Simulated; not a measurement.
# NiPtC4N4: a trial structure relaxed, part 4 of 4

Aim: relax a trial structure of NiPtC4N4 and see where it ends.

DFT PBE, scalar-relativistic, plane waves, PAW. The steps go on from the part before.

## 5. Changing settings: occupations.method methfessel_paxton, occupations.width 0.025

Contents of input.yaml:

```yaml
crystal:
  lattice:
    - [5.840933198, 0.0, 0.0]
    - [0.0, 5.840933198, 0.0]
    - [0.0, 0.0, 5.840933198]
  atoms:
    - { symbol: Ni, position: [0.5, 0.5, 0.5], spin: 1.6 }
    - { symbol: Pt, position: [0.0, 0.0, 0.0], spin: 0.61 }
    - { symbol: C, position: [0.1967382399, 0.1967382399, 0.1967382399] }
    - { symbol: C, position: [0.1967382399, 0.8032617601, 0.8032617601] }
    - { symbol: C, position: [0.8032617601, 0.1967382399, 0.8032617601] }
    - { symbol: C, position: [0.8032617601, 0.8032617601, 0.1967382399] }
    - { symbol: "N", position: [0.3130866231, 0.3130866231, 0.3130866231] }
    - { symbol: "N", position: [0.3130866231, 0.6869133769, 0.6869133769] }
    - { symbol: "N", position: [0.6869133769, 0.3130866231, 0.6869133769] }
    - { symbol: "N", position: [0.6869133769, 0.6869133769, 0.3130866231] }
basis:
  ecutwfc: 420
kpoints:
  mp_grid: { grid: [6, 6, 6] }
hamiltonian:
  xc: pbe
scf:
  occupations: { method: methfessel_paxton, width: 0.025 }
output:
  forces: true
  eigenvalues: true
  stress: true
magnetization:
  spin_polarized: true
```

Started as:

```bash
$ dft run input.yaml --threads 1 --pin off --max-ram 2560MiB --backend cpu --events-out ev --progress --plain --runs-dir out
```

Log:

```text
Warning: RAYON_NUM_THREADS=1 ignored (pool sized by the plan → 1); use --threads N
Engine: dft, x86_64-unknown-linux-gnu
Pseudopotentials: kind: paw
Pseudopotential: Ni, paw, valence charge 18, recommended cutoff 420 eV (normal), Ni.paw
Pseudopotential: Pt, paw, valence charge 18, recommended cutoff 420 eV (normal), Pt.paw
Pseudopotential: C, paw, valence charge 4, recommended cutoff 420 eV (normal), C.paw
Pseudopotential: N, paw, valence charge 5, recommended cutoff 420 eV (normal), N.paw
Functional definition: PBE
  parameter kappa = 0.804
  parameter beta = 0.06672455060314922
  exchange = pbe_x(kappa = kappa, mu = beta*pi^2/3)
  correlation = pbe_c(beta = beta)
Crystal: 10 atoms, lattice volume = 199.272 Å³
Basis set: ecut = 420 eV, 3887 PW (Γ), exchange–correlation on 80×80×80 points (8 copies of the dense FFT grid, shifted against one another)
Bands: 48, of which v1, the nominal top of the filled ones, is band 36 counted from 1 (35 counted from 0)
Symmetry: 24 space group operations
Space group: P-43m (ITA 215), of the structure as read, at distance tolerance 5.8e-5 Å
Magnetic group: BNS 215.70 (UNI 1572), of the structure as read, at distance tolerance 5.8e-5 Å
k-points: 20 of 216 (time reversal used)
Non-local potential: Ni, projectors of the file, l = 0: 3, l = 1: 2, l = 2: 3, l = 3: 1
Non-local potential: Pt, projectors of the file, l = 0: 3, l = 1: 2, l = 2: 2, l = 3: 1
Non-local potential: C, projectors of the file, l = 0: 2, l = 1: 2, l = 2: 1
Non-local potential: N, projectors of the file, l = 0: 2, l = 1: 2, l = 2: 1
PAW form: soft (Blöchl's): semilocal exchange-correlation on the pseudo side does not see the compensation charge
PAW one-centre angular grid: Ni, 590 points (default); XC on 64 Gauss nodes
PAW one-centre angular grid: Pt, 590 points (default); XC on 64 Gauss nodes
PAW one-centre angular grid: C, 110 points (default); XC on 64 Gauss nodes
PAW one-centre angular grid: N, 110 points (default); XC on 64 Gauss nodes
Initial density: superposition of atomic densities (chi_scale 0.1, normalization cell, long waves kept (reshape's long-wave potential 0.02 eV rms))
Starting moments: Σ|m| = 2.21 μB on 2 of 10 sites
Initial wavefunctions: pseudopotential atomic-orbital guess
Functional: x = pbe(κ = 0.804, μ = 0.2195149727645171), c = pbe(β = 0.06672455060314922)
SCF iter   1: F=—  HF=-20897.318091 eV  |F-HF|=—  |Δ(HF+E_count)|=         —  Δρ=1.04e-1 (↑4.54e-2 ↓1.04e-1)  dr2=3.98e1  dr2_m=2.87e0  M=1.983 μB ∫|m|=1.984 μB  β_m=0.30  ethr=3.10e-3  ⟨swp⟩=7.2  Hψ=8383  notcnv=0
Mixer restart at iter 1: flushing history
preconditioner: auto → none  [metal: Δε(μ)=0.002 eV  Ē_g=11.109 eV  σ=0.025 eV  W_gap=0.04  n_scr=32 (ndim 8)  ℏωp=19.7 eV  f_vac=0.246  D(μ)=9.30/eV (n_scr^D=80)  sad-step TF]
SCF iter   2: F=—  HF=-20898.135325 eV  |F-HF|=—  |Δ(HF+E_count)|=   8.17e-1  Δρ=3.35e-2 (↑3.04e-2 ↓3.35e-2)  dr2=5.69e0  dr2_m=1.84e-1  M=2.732 μB ∫|m|=2.733 μB  β_m=0.31  ethr=3.10e-3  ⟨swp⟩=3.8  Hψ=4626  notcnv=0  defer=140
SCF iter   3: F=—  HF=-20896.349791 eV  |F-HF|=—  |Δ(HF+E_count)|=    1.79e0  Δρ=1.86e-2 (↑1.69e-2 ↓1.86e-2)  dr2=1.63e0  dr2_m=5.04e-2  M=2.371 μB ∫|m|=2.372 μB  β_m=0.39  ethr=3.10e-3  ⟨swp⟩=3.0  Hψ=3947  notcnv=0  defer=168
SCF iter   4: F=—  HF=-20896.072474 eV  |F-HF|=—  |Δ(HF+E_count)|=   2.77e-1  Δρ=1.13e-2 (↑1.05e-2 ↓1.13e-2)  dr2=8.96e-1  dr2_m=3.85e-2  M=2.607 μB ∫|m|=2.609 μB  β_m=0.37  ethr=2.26e-3  ⟨swp⟩=2.1  Hψ=3385  notcnv=0  defer=160
SCF iter   5: F=—  HF=-20895.985829 eV  |F-HF|=—  |Δ(HF+E_count)|=   8.66e-2  Δρ=1.66e-2 (↑4.67e-3 ↓1.66e-2)  dr2=3.64e-1  dr2_m=1.74e-1  M=2.851 μB ∫|m|=2.854 μB  β_m=0.43  ethr=1.24e-3  ⟨swp⟩=3.7  Hψ=3720  notcnv=0  defer=159
SCF iter   6: F=—  HF=-20895.988758 eV  |F-HF|=—  |Δ(HF+E_count)|=   2.93e-3  Δρ=1.23e-2 (↑4.54e-3 ↓1.23e-2)  dr2=1.55e-1  dr2_m=1.18e-1  M=3.117 μB ∫|m|=3.120 μB  β_m=0.72  ethr=5.05e-4  ⟨swp⟩=2.0  Hψ=2237  notcnv=0  defer=164
SCF iter   7: F=—  HF=-20896.014201 eV  |F-HF|=—  |Δ(HF+E_count)|=         —  Δρ=6.26e-3 (↑2.66e-3 ↓6.26e-3)  dr2=1.48e-1  dr2_m=1.63e-2  M=3.645 μB ∫|m|=3.650 μB  β_m=0.72  ethr=2.16e-4  ⟨swp⟩=3.0  Hψ=3498  notcnv=0  defer=167
Mixer restart at iter 7: flushing history
SCF iter   8: F=—  HF=-20896.056708 eV  |F-HF|=—  |Δ(HF+E_count)|=   4.25e-2  Δρ=6.13e-3 (↑6.13e-3 ↓5.26e-3)  dr2=3.07e-1  dr2_m=3.71e-3  M=3.724 μB ∫|m|=3.729 μB  β_m=0.45  ethr=2.06e-4  ⟨swp⟩=3.0  Hψ=4127  notcnv=0  defer=192
SCF iter   9: F=—  HF=-20895.998433 eV  |F-HF|=—  |Δ(HF+E_count)|=   5.83e-2  Δρ=2.85e-3 (↑2.54e-3 ↓2.85e-3)  dr2=1.54e-2  dr2_m=1.05e-2  M=3.813 μB ∫|m|=3.818 μB  β_m=0.53  ethr=2.06e-4  ⟨swp⟩=3.0  Hψ=3426  notcnv=0  defer=192
SCF iter  10: F=—  HF=-20895.998075 eV  |F-HF|=—  |Δ(HF+E_count)|=   3.57e-4  Δρ=4.41e-3 (↑1.45e-3 ↓4.41e-3)  dr2=6.31e-2  dr2_m=7.43e-3  M=3.764 μB ∫|m|=3.769 μB  β_m=0.24  ethr=2.14e-5  ⟨swp⟩=2.8  Hψ=3834  notcnv=0  defer=195  recentre
SCF iter  11: F=—  HF=-20895.998725 eV  |F-HF|=—  |Δ(HF+E_count)|=   6.49e-4  Δρ=1.77e-3 (↑1.49e-3 ↓1.77e-3)  dr2=3.22e-3  dr2_m=4.50e-3  M=3.882 μB ∫|m|=3.886 μB  β_m=0.24  ethr=2.14e-5  ⟨swp⟩=2.8  Hψ=3321  notcnv=0  defer=195
SCF iter  12: F=—  HF=-20895.999309 eV  |F-HF|=—  |Δ(HF+E_count)|=   5.85e-4  Δρ=6.24e-4 (↑1.80e-4 ↓6.24e-4)  dr2=6.35e-4  dr2_m=2.79e-4  M=3.955 μB ∫|m|=3.960 μB  β_m=0.35  ethr=4.48e-6  ⟨swp⟩=2.1  Hψ=2987  notcnv=0  defer=195
SCF iter  13: F=—  HF=-20895.999422 eV  |F-HF|=—  |Δ(HF+E_count)|=   1.13e-4  Δρ=5.08e-4 (↑3.13e-4 ↓5.08e-4)  dr2=1.86e-4  dr2_m=2.88e-4  M=3.943 μB ∫|m|=3.949 μB  β_m=0.68  ethr=8.82e-7  ⟨swp⟩=1.5  Hψ=2110  notcnv=0  defer=195
SCF iter  14: F=—  HF=-20895.998608 eV  |F-HF|=—  |Δ(HF+E_count)|=         —  Δρ=4.13e-4 (↑4.06e-4 ↓4.13e-4)  dr2=2.75e-4  dr2_m=2.54e-4  M=3.993 μB ∫|m|=3.999 μB  β_m=0.68  ethr=2.58e-7  ⟨swp⟩=2.0  Hψ=3326  notcnv=0  defer=195
Mixer restart at iter 14: flushing history
iteration 14: the input's own smearing fills from here on; a Gaussian of 0.025 eV has filled iterations ahead of it
SCF iter  15: F=—  HF=-20896.001279 eV  |F-HF|=—  |Δ(HF+E_count)|=   2.67e-3  S|Δr|=    0.00e0  Δρ=4.92e-3 (↑5.44e-4 ↓4.92e-3)  dr2=6.59e-2  dr2_m=1.01e-2  M=3.952 μB ∫|m|=3.959 μB  β_m=0.15  ethr=2.58e-7  ⟨swp⟩=2.8  Hψ=3603  notcnv=0  defer=195  recentre
SCF iter  16: F=—  HF=-20895.998695 eV  |F-HF|=—  |Δ(HF+E_count)|=   2.58e-3  S|Δr|=    0.00e0  Δρ=6.70e-4 (↑3.58e-4 ↓6.70e-4)  dr2=1.36e-3  dr2_m=2.64e-4  M=3.993 μB ∫|m|=3.999 μB  β_m=0.03  ethr=2.58e-7  ⟨swp⟩=2.4  Hψ=3786  notcnv=0  defer=195
SCF iter  17: F=—  HF=-20895.998680 eV  |F-HF|=—  |Δ(HF+E_count)|=   1.51e-5  S|Δr|=    0.00e0  Δρ=3.45e-4 (↑3.45e-4 ↓3.37e-4)  dr2=4.40e-6  dr2_m=2.11e-4  M=3.985 μB ∫|m|=3.991 μB  β_m=0.01  ethr=2.58e-7  ⟨swp⟩=1.3  Hψ=1927  notcnv=0  defer=195
SCF iter  18: F=—  HF=-20895.998727 eV  |F-HF|=—  |Δ(HF+E_count)|=   4.66e-5  S|Δr|=    0.00e0  Δρ=3.40e-4 (↑3.04e-4 ↓3.40e-4)  dr2=2.90e-5  dr2_m=1.86e-4  M=3.980 μB ∫|m|=3.986 μB  β_m=0.14  ethr=6.11e-9  ⟨swp⟩=2.7  Hψ=3201  notcnv=0  defer=195
SCF iter  19: F=-20895.998827 eV  HF=-20895.998831 eV  |F-HF|=3.53e-6  |Δ(HF+E_count)|=   1.04e-4  S|Δr|=    0.00e0  Δρ=3.89e-4 (↑2.76e-4 ↓3.89e-4)  dr2=7.46e-5  dr2_m=1.88e-4  M=3.977 μB ∫|m|=3.982 μB  β_m=0.03  ethr=6.11e-9  ⟨swp⟩=2.5  Hψ=3264  notcnv=0  defer=195
SCF iter  20: F=-20895.998600 eV  HF=-20895.998888 eV  |F-HF|=2.88e-4  |Δ(HF+E_count)|=   5.77e-5  S|Δr|=    0.00e0  Δρ=5.25e-4 (↑2.17e-4 ↓5.25e-4)  dr2=3.50e-4  dr2_m=2.12e-4  M=3.970 μB ∫|m|=3.976 μB  β_m=0.04  ethr=6.11e-9  ⟨swp⟩=2.5  Hψ=2968  notcnv=0  defer=195
SCF iter  21: F=-20895.998838 eV  HF=-20895.998942 eV  |F-HF|=1.04e-4  |Δ(HF+E_count)|=   5.38e-5  S|Δr|=    0.00e0  Δρ=3.10e-4 (↑7.76e-5 ↓3.10e-4)  dr2=1.21e-4  dr2_m=5.86e-5  M=3.963 μB ∫|m|=3.968 μB  β_m=0.27  ethr=6.11e-9  ⟨swp⟩=2.6  Hψ=3519  notcnv=0  defer=195
SCF iter  22: F=-20895.995619 eV  HF=-20895.999093 eV  |F-HF|=3.47e-3  |Δ(HF+E_count)|=   1.51e-4  S|Δr|=    0.00e0  Δρ=1.24e-3 (↑1.33e-4 ↓1.24e-3)  dr2=3.69e-3  dr2_m=5.88e-4  M=3.968 μB ∫|m|=3.974 μB  β_m=0.27  ethr=6.11e-9  ⟨swp⟩=3.0  Hψ=4196  notcnv=0  defer=195  recentre
SCF iter  23: F=-20895.998907 eV  HF=-20895.998922 eV  |F-HF|=1.43e-5  |Δ(HF+E_count)|=   1.71e-4  S|Δr|=    0.00e0  Δρ=1.86e-4 (↑1.14e-4 ↓1.86e-4)  dr2=2.67e-5  dr2_m=3.75e-5  M=3.965 μB ∫|m|=3.971 μB  β_m=0.60  ethr=6.11e-9  ⟨swp⟩=3.0  Hψ=4105  notcnv=0  defer=195
SCF iter  24: F=-20895.998920 eV  HF=-20895.998925 eV  |F-HF|=5.31e-6  |Δ(HF+E_count)|=   3.49e-6  S|Δr|=    0.00e0  Δρ=1.58e-4 (↑9.82e-5 ↓1.58e-4)  dr2=1.44e-5  dr2_m=2.81e-5  M=3.965 μB ∫|m|=3.970 μB  β_m=0.43  ethr=6.11e-9  ⟨swp⟩=2.2  Hψ=2583  notcnv=0  defer=195
SCF iter  25: F=-20895.998908 eV  HF=-20895.998936 eV  |F-HF|=2.78e-5  |Δ(HF+E_count)|=   1.05e-5  S|Δr|=    0.00e0  Δρ=1.26e-4 (↑1.33e-5 ↓1.26e-4)  dr2=3.07e-5  dr2_m=8.05e-6  M=3.961 μB ∫|m|=3.967 μB  β_m=0.69  ethr=6.11e-9  ⟨swp⟩=2.1  Hψ=3112  notcnv=0  defer=195
SCF iter  26: F=-20895.998934 eV  HF=-20895.998935 eV  |F-HF|=9.04e-7  |Δ(HF+E_count)|=   8.97e-7  S|Δr|=    0.00e0  Δρ=2.79e-5 (↑1.12e-5 ↓2.79e-5)  dr2=1.10e-6  dr2_m=6.26e-7  M=3.961 μB ∫|m|=3.967 μB  β_m=0.62  ethr=6.11e-9  ⟨swp⟩=2.0  Hψ=1905  notcnv=0  defer=195
SCF iter  27: F=-20895.998935 eV  HF=-20895.998935 eV  |F-HF|=5.91e-8  |Δ(HF+E_count)|=   1.16e-8  S|Δr|=    0.00e0  Δρ=6.33e-6 (↑2.45e-6 ↓6.33e-6)  dr2=6.45e-8  dr2_m=2.82e-8  M=3.961 μB ∫|m|=3.967 μB  β_m=0.65  ethr=1.39e-10  ⟨swp⟩=11.2  Hψ=9000  notcnv=0
SCF iter  28: F=-20895.998935 eV  HF=-20895.998935 eV  |F-HF|=7.28e-11  |Δ(HF+E_count)|=   4.13e-9  S|Δr|=    0.00e0  Δρ=7.73e-7 (↑4.60e-7 ↓7.73e-7)  dr2=5.86e-10  dr2_m=6.75e-10  M=3.961 μB ∫|m|=3.967 μB  ethr=8.96e-11  ⟨swp⟩=3.2  Hψ=4773  notcnv=0
SCF 1 converged in 28 iterations: F = -20895.998935 eV  dr2 = 5.86e-10
this state was not tested for a lower state beside it, because cold or Methfessel-Paxton smearing, or corrected tetrahedra, fill the levels in a way that the test cannot read (fill_not_monotonic; see scf.lower_state_search)
SCF converged after 28 iterations
Magnetization: 3.9612 μB (37.9806 up, 34.0194 down)
Absolute magnetization: 3.9670 μB (∫|ρ↑−ρ↓|, with the PAW one-centre terms)
Spin contamination: 0.0133 ħ² per cell (⟨S²⟩ above its minimum at these occupations)
Per-site moments (μB) at R_I (Å): [(1.4936955974012174, 0.7800226313220178), (0.6128512970493685, 0.8210235249805727), (0.034133463589063426, 0.4855424128487107), (0.03413346358906356, 0.4855424128487111), (0.0341334635890635, 0.4855424128487111), (0.034133463589063516, 0.4855424128487111), (0.07840748352137786, 0.4855424128487107), (0.07840748352137784, 0.4855424128487111), (0.07840748352137782, 0.4855424128487111), (0.07840748352137793, 0.4855424128487111)]
Free energy (F): -20895.998935 eV
Harris-Foulkes:  -20895.998935 eV  (|F-HF|=7.28e-11)
Internal energy: -20895.999265 eV  (E = F + TS)
E sigma→0 (E₀):  -20895.999017 eV
Entropy (-TS):   0.000330 eV (0.033 meV/atom)
Fermi energy:    1.347649 eV
--- Per-component energies (eV) ---
  E_band       = -1343.690612
  E_kinetic    = 1760.404906
  E_local      = -11943.601236  (includes V_loc(G=0)·N_el)
  E_nonlocal   = 1130.933392
  E_hartree    = 4771.993158
  E_xc         = -761.301886
  E_vxc        = -930.754026  (∫ρ·V_xc dr)
  E_paw        = -11983.509885  (= ΣΔE_a)
  E_vpaw       = -904.661058  (= ΣTr[D̂ρ^β])
  E_aug_tail   = 0.001086  (compensation charges beyond the density's cutoff)
  E_ewald      = -3870.918801
  E_smearing   = 0.000330  (= −TS)
  E_closure    = -0.000000  (closes the sum)
  Σ components = -20895.998935   (vs F -20895.998935, Δ=0.00e0)
--- Forces (eV/Å), atoms counted from 1 ---
  atom   1  Ni    -0.00000000     0.00000000    -0.00000000
  atom   2  Pt     0.00000000    -0.00000000    -0.00000000
  atom   3  C      0.04572857     0.04572857     0.04572857
  atom   4  C      0.04572857    -0.04572857    -0.04572857
  atom   5  C     -0.04572857     0.04572857    -0.04572857
  atom   6  C     -0.04572857    -0.04572857     0.04572857
  atom   7  N     -0.03137617    -0.03137617    -0.03137617
  atom   8  N     -0.03137617     0.03137617     0.03137617
  atom   9  N      0.03137617    -0.03137617     0.03137617
  atom  10  N      0.03137617     0.03137617    -0.03137617
  max |Σ_I F_I| component: 2.22e-16 eV/Å
--- Stress (GPa, compression-positive) ---
        0.032440      -0.000000       0.000000
       -0.000000       0.032440       0.000000
       -0.000000       0.000000       0.032440
  P = ⅓ Tr σ = 0.0324 GPa (0.324 kbar)
--- Band table (eV; the first three rows and the last of 40) ---
  k-point 0 ↑: bands = ["-103.5093", "-97.9078", "-63.8579", "-63.8579", "-63.8579", "-52.1446", "-52.1446", "-52.1446", "-16.1230", "-15.9664", "-15.9664", "-15.9664", "-7.3316", "-6.3653", "-6.3653", "-6.3653", "-5.3032", "-4.6579", "-4.6579", "-4.6579", "-3.5494", "-3.5494", "-2.4892", "-2.4892", "-2.4892", "-1.8851", "-1.8851", "-1.8851", "-1.8535", "-1.8535", "-0.1846", "-0.1846", "-0.1576", "-0.1576", "-0.1576", "0.7664", "0.7664", "0.7664", "6.2206", "6.2206", "6.2206", "6.7221", "6.7221", "6.7221", "6.7382", "6.7382", "7.0630", "9.8265"]
  k-point 1 ↑: bands = ["-103.5093", "-97.9078", "-63.8579", "-63.8579", "-63.8579", "-52.1446", "-52.1446", "-52.1446", "-16.1149", "-15.9746", "-15.9664", "-15.9664", "-7.2857", "-6.4698", "-6.3654", "-6.3654", "-5.2225", "-4.6718", "-4.6609", "-4.6609", "-3.5104", "-3.5027", "-2.5920", "-2.4581", "-2.4581", "-2.2803", "-1.9235", "-1.9235", "-1.7680", "-1.4473", "-0.4590", "-0.2419", "-0.2419", "-0.2414", "0.0022", "0.8577", "0.9109", "0.9109", "6.1447", "6.1447", "6.2354", "6.6334", "6.7054", "6.7060", "6.7060", "6.8158", "7.2425", "9.8253"]
  k-point 2 ↑: bands = ["-103.5093", "-97.9078", "-63.8579", "-63.8579", "-63.8579", "-52.1446", "-52.1446", "-52.1446", "-16.0951", "-15.9948", "-15.9662", "-15.9662", "-7.1536", "-6.6974", "-6.3658", "-6.3658", "-5.0718", "-4.7101", "-4.6667", "-4.6667", "-3.4079", "-3.3768", "-2.7922", "-2.6358", "-2.3798", "-2.3798", "-2.0166", "-2.0166", "-1.5995", "-1.0518", "-0.7742", "-0.4053", "-0.3660", "-0.3660", "0.0949", "1.0047", "1.1612", "1.1612", "5.9752", "5.9752", "6.2998", "6.5563", "6.6139", "6.6883", "6.6883", "6.8709", "7.7308", "9.3110"]
  k-point 19 ↓: bands = ["-101.5718", "-97.4374", "-61.9701", "-61.9701", "-61.9701", "-51.5789", "-51.5789", "-51.5789", "-15.8234", "-15.7388", "-15.7388", "-15.7388", "-7.0758", "-5.9473", "-5.9473", "-5.9473", "-4.8515", "-4.1286", "-4.1286", "-4.1286", "-2.9177", "-2.9177", "-2.5994", "-2.5994", "-2.5994", "-1.5295", "-1.5295", "-1.5295", "-1.2468", "-1.2468", "0.6576", "0.6576", "1.2997", "1.2997", "1.2997", "1.6699", "1.6699", "1.6699", "6.8159", "6.8159", "6.8159", "6.8866", "6.8866", "6.8866", "7.1448", "7.1448", "9.4979", "9.5147"]
```

It took 74 s on 1 thread of Intel Xeon Platinum 8375C at 2.90GHz (Ice Lake), shared host; peak memory 0.63 GiB.

| run | ending | energy change | pressure (GPa) | gap (eV) | abs. moment (μB) | force (eV/Å) | cycles | time |
| --- | --- | --- | --- | --- | --- | --- | --- | --- |
| step 4 | converged | 0 | 0.0 | 0.00 | 3.69 | 0.01 | - | 2.6 min |
| variant | converged | -0.2 meV/atom (σ→0) | 0.0 | 0.00 | 3.97 | 0.08 | 28 | 74 s |

Changing the smearing moves the energy by -0.2 meV/atom (σ→0 values), and the absolute moment goes from 3.69 to 3.97 μB and the largest force goes from 0.01 to 0.08 eV/Å.

## 6. Results

This closing draws on all 4 parts. Changes of volume or cell count from the first structure of part 1.

| quantity | value |
| --- | --- |
| symmetry at the end (tolerance 0.05 Å) | space group P-43m (No. 215) |
| conventional cell | a = 5.841 Å, b = 5.841 Å, c = 5.841 Å, α = 90.00°, β = 90.00°, γ = 90.00° |
| volume | 19.93 Å³/atom |
| energy over the elements (uncorrected; H, N, O, F and Cl as molecules) | +0.66 eV/atom |
| gap on the mesh | none (metal) |
| total moment | 3.68 μB/cell |

**Reading.** The space group P-43m (No. 215) is kept, and the volume per atom shrinks by 2.1 % from the first guess. With a positive formation energy it can't be a ground state. No finished test with a distortion of lower symmetry is shown, so the end may be a saddle point. Spin-orbit coupling is left out for Pt. Other magnetic orders were not searched.
